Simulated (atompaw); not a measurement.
# Arsenic: generating and testing a PAW (atompaw) potential

Task: generate the file, and judge it by its logarithmic derivatives, its ghosts and its cutoff.

Method: atompaw 4.2.0.5, PBE, scalar-relativistic.

### Step 1. The atom and the settings

The settings as typed:

* element: arsenic (As, Z = 33)
* type: PAW
* frozen core: [Ar] 3d10
* valence charge: 5
* reference configuration: 4s2 4p2.5 (charge +0.5)
* partial waves: 4s (bound): rc 2.25 bohr; 4s channel at 0.05 Ry: rc 2.25 bohr; 4p (bound): rc 2.25 bohr; 4p channel at 1.8 Ry: rc 2.25 bohr; 4d channel at 0.25 Ry: rc 2.25 bohr; 4d channel at 1.75 Ry: rc 2.25 bohr
* local potential: bessel scheme, radius 2.05 bohr
* core correction: smooth core density matched at 2.15 bohr
* augmentation charge: sinc compensation charge, radius 1.75 bohr; PAW radius 2.25 bohr; waves and projectors: custom rrkj gramschmidtortho

An earlier all-electron run gives the scale for the radii.

All-electron outer shells of the reference configuration (PBE, scalar-relativistic, ld1.x):

| shell | level (eV) | outermost node (bohr) | outermost maximum (bohr) |
| --- | --- | --- | --- |
| 3d | -45.27 | – | 0.47 |
| 4s | -18.74 | 0.73 | 1.61 |
| 4p | -9.09 | 0.78 | 1.95 |
| 4d | -0.80 | 0.96 | 5.49 |

### Step 2. Generation

Contents of As.input:

```
As 33
GGA-PBE scalarrelativistic loggrid 1500 logderivrange -3 5 201
4 4 3 0 0 0
4 1 2.5
0 0 0
c
c
c
v
c
c
v
c
2
2.25 1.75 2.05 2.15
y
0.05
n
y
1.8
n
y
0.25
y
1.75
n
custom rrkj gramschmidtortho sinc
bessel
2.25
2.25
2.25
2.25
2.25
2.25
PWSCFOUT
UPFDX 0.0125d0 UPFXMIN -7.d0 UPFZMESH 33.d0
END
```

The run is started by

```
atompaw < As.input > As.log
```

What the program wrote to the file As (summary file):

```text
 Completed calculations for As (AE)

 Exchange-correlation type: GGA, Perdew-Burke-Ernzerhof

 Radial integration grid is logarithmic 
 r0 =   2.5579037E-04 h =   8.4410822E-03   n =      1500 rmax =   8.0000000E+01

 Scalar relativistic calculation

 AEatom converged in  29 iterations
   nz     =  33.00
   delta  =       1.780043083333E-16

 All Electron Orbital energies:         
  n  l      occupancy      energy
  1  0      2.0000000E+00 -8.6171270E+02
  2  0      2.0000000E+00 -1.0961589E+02
  3  0      2.0000000E+00 -1.4327393E+01
  4  0      2.0000000E+00 -1.3774109E+00
  2  1      6.0000000E+00 -9.6158031E+01
  3  1      6.0000000E+00 -1.0165293E+01
  4  1      2.5000000E+00 -6.6827790E-01
  3  2      1.0000000E+01 -3.3270864E+00

 Total energy
   Total                    :    -4521.35177574894988

 ---
 Completed calculations for As (SC)

 Exchange-correlation type: GGA, Perdew-Burke-Ernzerhof

 Radial integration grid is logarithmic 
 r0 =   2.5579037E-04 h =   8.4410822E-03   n =      1500 rmax =   8.0000000E+01

 Scalar relativistic calculation

 SCatom converged in   2 iterations
   nz     =  33.00
   delta  =       3.946122717505E-17

 Valence Electron Orbital energies:         
  n  l      occupancy      energy
   4  0      2.0000000E+00 -1.3774109E+00
   4  1      2.5000000E+00 -6.6827790E-01

 Total energy
   Total                    :    -4521.35177574673344
   Valence                  :     -175.39238819592953

 PAW parameters: 
       lmax =            2
         rc =    2.2509187081121103     
        irc =         1077
   rc_shape =    1.7621163291561448     
    rc_vloc =    2.0513035864647011     
    rc_core =    2.1578840562795722     
   Vloc: truncated form - Vps(r)=A.sin(qr)/r for r<rc
   Projector type: RRKJ pseudization + Gram-Schmidt ortho.
   Sinc^2 compensation charge shape zeroed at   1.7621E+00

 Number of basis functions     6
 No.   n  nodes  l      Energy         Cp coeff         Occ
  1    4    3    0   -0.1377411E+01  0.1000000E+01  0.2000000E+01
  2  999    4    0    0.5000000E-01  0.6902008E-01  0.0000000E+00
  3    4    2    1   -0.6682779E+00  0.1000000E+01  0.2500000E+01
  4  999    3    1    0.1800000E+01  0.1085762E+01  0.0000000E+00
  5  999    1    2    0.2500000E+00  0.1000000E+01  0.0000000E+00
  6  999    2    2    0.1750000E+01  0.5947947E-01  0.0000000E+00

 Eigenvalues of overlap operator (in the basis of projectors):
    1        5.29480004E-04
    2        2.58955708E-02
    3        5.14300061E-01
    4        7.13027631E-01
    5        6.32551673E+00
    6        1.06795567E+01

 Orbital leakage outside PAW augmentation regions
   orb  is_core?  %out_of_sphere
   1 0    T           0.00
   2 0    T           0.00
   3 0    T           0.00
   4 0    F          27.33
   2 1    T           0.00
   3 1    T           0.01
   4 1    F          50.66
   3 2    T           0.22

 Summary of PAW energies
   Total valence energy     :   -175.39240135904191
   Smooth energy            :     17.53412428724663
   One center               :   -192.92652564628855
   Smooth kinetic           :      4.90031852486139
   Vloc energy              :      5.01580371069260
   Smooth exch-corr         :     -4.12985521214918
   One-center xc            :   -162.83803316395790

  Detected negative values for pseudo core + nhat
    which may cause trouble 
  Please try reducing rc_core and or adjusting compensation charge shape
```

Run time: 2 s. Hardware: 1 thread, shared host.

Partial waves on a coarse radial grid (AE all-electron, PS pseudo):

```
r (bohr)    4s AE   4s PS    4p AE   4p PS
   0.087   0.1385  0.0968   0.1723  0.0050
   0.173   0.1957  0.1913   0.0961  0.0195
   0.260  -0.0643  0.2842  -0.0983  0.0435
   0.346  -0.2914  0.3721  -0.2411  0.0754
   0.433  -0.3813  0.4561  -0.2951  0.1151
   0.519  -0.3458  0.5332  -0.2734  0.1603
   0.606  -0.2299  0.6044  -0.2021  0.2106
   0.692  -0.0769  0.6672  -0.1053  0.2633
   0.779   0.0880  0.7227   0.0030  0.3180
   0.865   0.2438  0.7692   0.1102  0.3719
   0.952   0.3846  0.8076   0.2127  0.4249
   1.038   0.5028  0.8372   0.3049  0.4745
   1.125   0.6003  0.8588   0.3873  0.5207
   1.212   0.6763  0.8724   0.4584  0.5622
   1.298   0.7321  0.8785   0.5179  0.5978
   1.385   0.7714  0.8777   0.5677  0.6282
   1.471   0.7953  0.8708   0.6074  0.6525
   1.558   0.8068  0.8584   0.6389  0.6715
   1.644   0.8076  0.8415   0.6622  0.6849
   1.731   0.7995  0.8204   0.6787  0.6936
   1.817   0.7844  0.7964   0.6887  0.6979
   1.904   0.7635  0.7696   0.6934  0.6983
   1.990   0.7385  0.7410   0.6932  0.6955
   2.077   0.7098  0.7106   0.6889  0.6896
   2.163   0.6793  0.6794   0.6812  0.6813
   2.250   0.6468  0.6468   0.6704  0.6704
```

### Step 3. Does it scatter like the atom?

Taken from the files of the generation run. The phase is arctan(r·u′/u) with u = r·R, unwrapped, with energies in Ry. A pole is an energy at which the radial function vanishes at the test radius. The pseudo phase is shifted by a multiple of π to meet the all-electron one at the reference energy. Levels narrower than the energy grid can be missing from the poles. The last column is the largest difference on the grid between −1 and +1 Ry.

```tsv
channel	radius (bohr)	reference (Ry)	poles AE	poles PS	window around the reference with phases within 0.05 rad (Ry)	largest difference near zero (rad)
s	2.25	-1.38	0.04	0.04	below 3.1	0.000
p	2.25	-0.67	1.41	1.41	below 4.7	0.000
d	2.25	0.25	3.81	3.75	the whole range	0.001
```

Phases (rad) along the scan:

```
E (Ry)    d AE    d PS    p AE    p PS
 -3.00   1.350   1.318   1.229   1.228
 -2.52   1.307   1.295   1.169   1.169
 -2.04   1.272   1.266   1.071   1.070
 -1.56   1.231   1.228   0.877   0.876
 -1.08   1.174   1.172   0.393   0.393
 -0.60   1.087   1.086  -0.570  -0.570
 -0.12   0.936   0.936  -1.146  -1.146
  0.36   0.627   0.627  -1.372  -1.373
  0.84  -0.041  -0.042  -1.487  -1.487
  1.32  -0.792  -0.792  -1.559  -1.559
  1.80  -1.166  -1.166  -1.613  -1.613
  2.28  -1.344  -1.344  -1.659  -1.659
  2.76  -1.445  -1.446  -1.702  -1.703
  3.24  -1.512  -1.515  -1.750  -1.752
  3.72  -1.563  -1.568  -1.807  -1.812
  4.20  -1.605  -1.614  -1.885  -1.899
  4.68  -1.644  -1.660  -2.009  -2.050
```

### Step 4. Plane-wave convergence, by spherical Bessel functions

This step uses the generator's waves and projectors in a separate script. Basis: spherical Bessel functions vanishing at 20 bohr, q² up to the cutoff; potential fixed at the reference.

All-electron valence levels (Ry): 4s -1.3774, 4p -0.6683. The lowest levels of each channel (Ry) by cutoff; the last column sums, over occupied levels, occupation times the distance from the level at 400 Ry. A positive value at high cutoff is not a bound level.

```
cutoff (Ry)     s #1     p #1     d #1    f #1  Σ f·Δε (mRy)
          8  -1.3768  -0.6605  -0.0575  0.0351          20.8
         10  -1.3773  -0.6655  -0.0577  0.0351           7.5
         12  -1.3774  -0.6674  -0.0578  0.0351           2.3
         15  -1.3774  -0.6682  -0.0578  0.0351           0.4
         18  -1.3774  -0.6683  -0.0578  0.0351           0.2
         21  -1.3774  -0.6683  -0.0578  0.0351           0.2
        400  -1.3775  -0.6683  -0.0578  0.0351           0.0
```

The sum stays within 10 mRy from 10 Ry and within 1 mRy from 15 Ry. The sum leaves out empty levels, which can need more. Ghost test: no level below the all-electron spectrum of its channel (s, p, d, f tested).

### Step 5. What came out

| quantity | value |
| --- | --- |
| cutoffs for 10 and 1 mRy, occupied levels | 10 Ry and 15 Ry |
| bound ghosts | none found |
| largest phase difference near zero energy, channels read | 0.001 rad |
| lowest eigenvalue of the overlap (Bessel basis) | 0.411 (s) |
| share of valence orbitals outside the PAW sphere | 4s 27 %, 4p 51 % |
| UPF file | not written |

In words: It counts as soft on the atom at that tolerance, with 10 Ry needed at the looser tolerance. The slowest occupied level is 4p: taken alone it needs 12 Ry to come within 1 mRy, against 8 Ry for 4s. The Bessel-basis test finds no level below the valence levels. Near zero energy the phases of the channels with partial waves agree within 0.001 rad. The pseudo core plus compensation charge is negative at some radii, so no UPF file was written. These are tests on the free atom; a crystal test is still owed.
